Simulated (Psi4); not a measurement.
# M06-L/cc-pVDZ (sweep point 5) run of SiH3Br (SiBrH3)

Aim: the vertical ionisation energy of SiH3Br (SiBrH3) at M06-L/cc-pVDZ (sweep point 5), from 2 runs. 

The calculation is run with Psi4 1.11.

4 further runs of the same task are left out: 2 that didn't finish, 2 set aside as unsound or not needed.

### Step 1. Starting point

The species is SiH3Br (5 atoms), meant as a singlet with charge 0. As SMILES, `[H][Si]([H])([H])Br`. The shape is that of a GFN2-xTB optimisation.

Bond lengths: Si1–Br2 2.210 Å, Si1–H3 1.454 Å, Si1–H4 1.454 Å, Si1–H5 1.453 Å. Angles: Br2–Si1–H3 105.6°, Br2–Si1–H4 105.6°, Br2–Si1–H5 105.7°, H3–Si1–H4 113.0°, H3–Si1–H5 113.0°, H4–Si1–H5 113.0°.

### Step 2. A single-point energy at M06-L/cc-pVDZ (sweep point 5)

calc.py

```python
import psi4

psi4.set_memory('1600 MB')
psi4.set_num_threads(1)
psi4.set_output_file('output.dat', False)

geom = psi4.geometry("""
0 1
Si    -0.001670     0.001880    -0.207420
Br     0.013160    -0.019750     2.002820
H      1.396060     0.010900    -0.606440
H     -0.707900     1.215780    -0.582090
H     -0.699650    -1.208820    -0.606880
symmetry c1
""")

psi4.set_options(dict(basis='cc-pVDZ', puream=True, scf_type='pk', dft_radial_points=99, dft_spherical_points=590))

result = psi4.energy("m06-l", molecule=geom)
print(f'total energy {result:.8f} hartree = {result * 27.211386:.5f} eV')
for k, v in sorted(psi4.core.scalar_variables().items()):
    print(f'{k:45s} {v:18.10f}')
```

Run with:

```sh
$ python calc.py
```

output.dat:

```text
Psi4 1.11 release

   => Loading Basis Set <=

    Name: CC-PVDZ
    Role: ORBITAL
    Keyword: BASIS

         ---------------------------------------------------------
                                   SCF
                              RKS Reference
                        1 Threads,   1525 MiB Core
         ---------------------------------------------------------

  ==> Geometry <==

    Molecular point group: c1
    Full point group: C1

    Geometry (in Angstrom), charge = 0, multiplicity = 1:

       Center              X                  Y                   Z               Mass
    ------------   -----------------  -----------------  -----------------  -----------------
         SI          -0.010588078507     0.015417644273    -1.576129218475    27.976926534650
         BR           0.004241921493    -0.006212355727     0.634110781525    78.918337600000
         H            1.387141921493     0.024437644273    -1.975149218475     1.007825032230
         H           -0.716818078507     1.229317644273    -1.950799218475     1.007825032230
         H           -0.708568078507    -1.195282355727    -1.975589218475     1.007825032230

  Running in c1 symmetry.

  Rotational constants: A =      2.84500  B =      0.14544  C =      0.14544 [cm^-1]
  Rotational constants: A =  85290.88951  B =   4360.05386  C =   4360.03769 [MHz]
  Nuclear repulsion =  152.061548320894701

  Charge       = 0
  Multiplicity = 1
  Electrons    = 52
  Nalpha       = 26
  Nbeta        = 26

  ==> Algorithm <==

  SCF Algorithm Type is PK.
  DIIS enabled.
  MOM disabled.
  Fractional occupation disabled.
  Guess Type is SAD.
  Energy threshold   = 1.00e-06
  Density threshold  = 1.00e-06
  Integral threshold = 1.00e-12

  ==> Primary Basis <==

  Basis Set: CC-PVDZ
    Blend: CC-PVDZ
    Number of shells: 28
    Number of basis functions: 60
    Number of Cartesian functions: 63
    Spherical Harmonics?: true
    Max angular momentum: 2

  ==> DFT Potential <==

   => LibXC <=

    Version 7.1.2

   => Composite Functional: M06-L <=

    M06-L Meta-GGA XC Functional

    Deriv               =              1
    GGA                 =           TRUE
    Meta                =           TRUE

    Exchange Hybrid     =          FALSE
    MP2 Hybrid          =          FALSE

   => Exchange Functionals <=

    1.0000   XC_MGGA_X_M06_L

   => Correlation Functionals <=

    1.0000   XC_MGGA_C_M06_L

   => LibXC Density Thresholds  <==

    XC_MGGA_C_M06_L:  1.00E-12
    XC_MGGA_X_M06_L:  1.00E-15

   => Molecular Quadrature <=

    Radial Scheme          =       TREUTLER
    Pruning Scheme         =           NONE
    Nuclear Scheme         =       TREUTLER

    Blocking Scheme        =         OCTREE
    BS radius alpha        =              1
    Pruning alpha          =              1
    Radial Points          =             99
    Spherical Points       =            590
    Total Points           =         275630
    Total Blocks           =           2076
    Max Points             =            256
    Max Functions          =             60
    Weights Tolerance      =       1.00E-15

  ==> Integral Setup <==

  Using in-core PK algorithm.
   Calculation information:
      Number of atoms:                   5
      Number of AO shells:              28
      Number of primitives:            155
      Number of atomic orbitals:        63
      Number of basis functions:        60

      Integral cutoff                 1.00e-12
      Number of threads:                 1

  Performing in-core PK
  Using 3350730 doubles for integral storage.
  We computed 82423 shell quartets total.
  Whereas there are 82621 unique shell quartets.

  ==> DiskJK: Disk-Based J/K Matrices <==

    J tasked:                  Yes
    K tasked:                   No
    wK tasked:                  No
    Memory [MiB]:               98
    Schwarz Cutoff:          1E-12

  Cached 50.0% of DFT collocation blocks in 0.550 [GiB].

  Minimum eigenvalue in the overlap matrix is 1.0704360106E-02.
  Reciprocal condition number of the overlap matrix is 2.7782073045E-03.
    Using symmetric orthogonalization.

  ==> Pre-Iterations <==

  SCF Guess: Superposition of Atomic Densities via on-the-fly atomic UHF (no occupation information).

   -------------------------
    Irrep   Nso     Nmo
   -------------------------
     A         60      60
   -------------------------
    Total      60      60
   -------------------------

  ==> Iterations <==

                        Total Energy        Delta E     RMS |[F,P]|

   @RKS iter SAD: -2863.79524591921563   -2.86380e+03   0.00000e+00
   @RKS iter   1: -2865.20540227003494   -1.41016e+00   1.02667e-02 ADIIS/DIIS
   @RKS iter   2: -2865.25470681294610   -4.93045e-02   7.92099e-03 ADIIS/DIIS
   @RKS iter   3: -2865.34817172554995   -9.34649e-02   1.04056e-03 ADIIS/DIIS
   @RKS iter   4: -2865.35125217596214   -3.08045e-03   2.79762e-04 ADIIS/DIIS
   @RKS iter   5: -2865.35144325910824   -1.91083e-04   6.71683e-05 DIIS
   @RKS iter   6: -2865.35145370829559   -1.04492e-05   6.19315e-06 DIIS
   @RKS iter   7: -2865.35145382977726   -1.21482e-07   1.02954e-06 DIIS
   @RKS iter   8: -2865.35145383280496   -3.02771e-09   2.87083e-07 DIIS
  Energy and wave function converged.

  ==> Post-Iterations <==

   Electrons on quadrature grid:
      Ntotal   =   52.0000001501 ; deviation = 1.501e-07

    Orbital Energies [Eh]
    ---------------------

    Doubly Occupied:

       1A   -482.169547     2A    -65.870580     3A    -62.426373
       4A    -56.132664     5A    -56.130436     6A    -56.130435
       7A     -8.713643     8A     -6.484788     9A     -6.475188
      10A     -6.475185    11A     -5.280695    12A     -3.592722
      13A     -3.587828    14A     -3.587827    15A     -2.553988
      16A     -2.551559    17A     -2.551557    18A     -2.544315
      19A     -2.544314    20A     -0.735065    21A     -0.519212
      22A     -0.355813    23A     -0.355773    24A     -0.339499
      25A     -0.265766    26A     -0.265731

    Virtual:

      27A     -0.012332    28A      0.044810    29A      0.044873
      30A      0.053235    31A      0.247035    32A      0.259253
      33A      0.259296    34A      0.282987    35A      0.283007
      36A      0.319205    37A      0.418916    38A      0.444738
      39A      0.444806    40A      0.527016    41A      0.536168
      42A      0.536237    43A      0.547754    44A      0.547793
      45A      0.668251    46A      0.702935    47A      0.702973
      48A      0.781751    49A      0.887588    50A      0.887703
      51A      1.096469    52A      1.225647    53A      1.438019
      54A      1.438325    55A      1.525752    56A      1.700695
      57A      1.700771    58A      1.907260    59A      2.066181
      60A      2.066220

    Final Occupation by Irrep:
              A
    DOCC [    26 ]
    NA   [    26 ]
    NB   [    26 ]

  @RKS Final Energy: -2865.35145383280496

   => Energetics <=

    Nuclear Repulsion Energy =            152.0615483208947012
    One-Electron Energy =               -4288.0570352009999624
    Two-Electron Energy =                1383.9455552359545436
    DFT Exchange-Correlation Energy =    -113.3015221886545305
    Empirical Dispersion Energy =           0.0000000000000000
    VV10 Nonlocal Energy =                  0.0000000000000000
    Total Energy =                      -2865.3514538328049639

Computation Completed

Properties will be evaluated at   0.000000,   0.000000,   0.000000 [a0]

Properties computed using the SCF density matrix

 Multipole Moments:

 ------------------------------------------------------------------------------------
     Multipole            Electronic (a.u.)      Nuclear  (a.u.)        Total (a.u.)
 ------------------------------------------------------------------------------------

 L = 1.  Multiply by 2.5417464519 to convert [e a0] to [Debye]
 Dipole X            :          0.0668897           -0.0718286           -0.0049389
 Dipole Y            :         -0.1012537            0.1075018            0.0062481
 Dipole Z            :         10.2462524          -10.9102759           -0.6640235
 Magnitude           :                                                    0.6640713

 ------------------------------------------------------------------------------------

	total time  =         13 seconds =       0.22 minutes
```

The script printed:

```text
total energy -2865.35145383 hartree = -77970.18444 eV
CURRENT ENERGY                                  -2865.3514538328
CURRENT REFERENCE ENERGY                        -2865.3514538328
DD SOLVATION ENERGY                                 0.0000000000
DFT FUNCTIONAL TOTAL ENERGY                     -2865.3514538328
DFT TOTAL ENERGY                                -2865.3514538328
DFT VV10 ENERGY                                     0.0000000000
DFT XC ENERGY                                    -113.3015221887
GRID ELECTRONS ALPHA                               26.0000000750
GRID ELECTRONS BETA                                26.0000000750
GRID ELECTRONS TOTAL                               52.0000001501
NUCLEAR REPULSION ENERGY                          152.0615483209
ONE-ELECTRON ENERGY                             -4288.0570352010
PCM POLARIZATION ENERGY                             0.0000000000
PE ENERGY                                           0.0000000000
SCF ITERATION ENERGY                            -2865.3514538328
SCF ITERATIONS                                      8.0000000000
SCF TOTAL ENERGY                                -2865.3514538328
TWO-ELECTRON ENERGY                              1383.9455552360
XC GRID RADIAL POINTS                              99.0000000000
XC GRID SPHERICAL POINTS                          590.0000000000
XC GRID TOTAL POINTS                           275630.0000000000
```

Wall time 14 s (1 thread of Intel Xeon 6975P-C (Granite Rapids), shared host); peak memory 1 GiB.

[end of part 1 of 2]
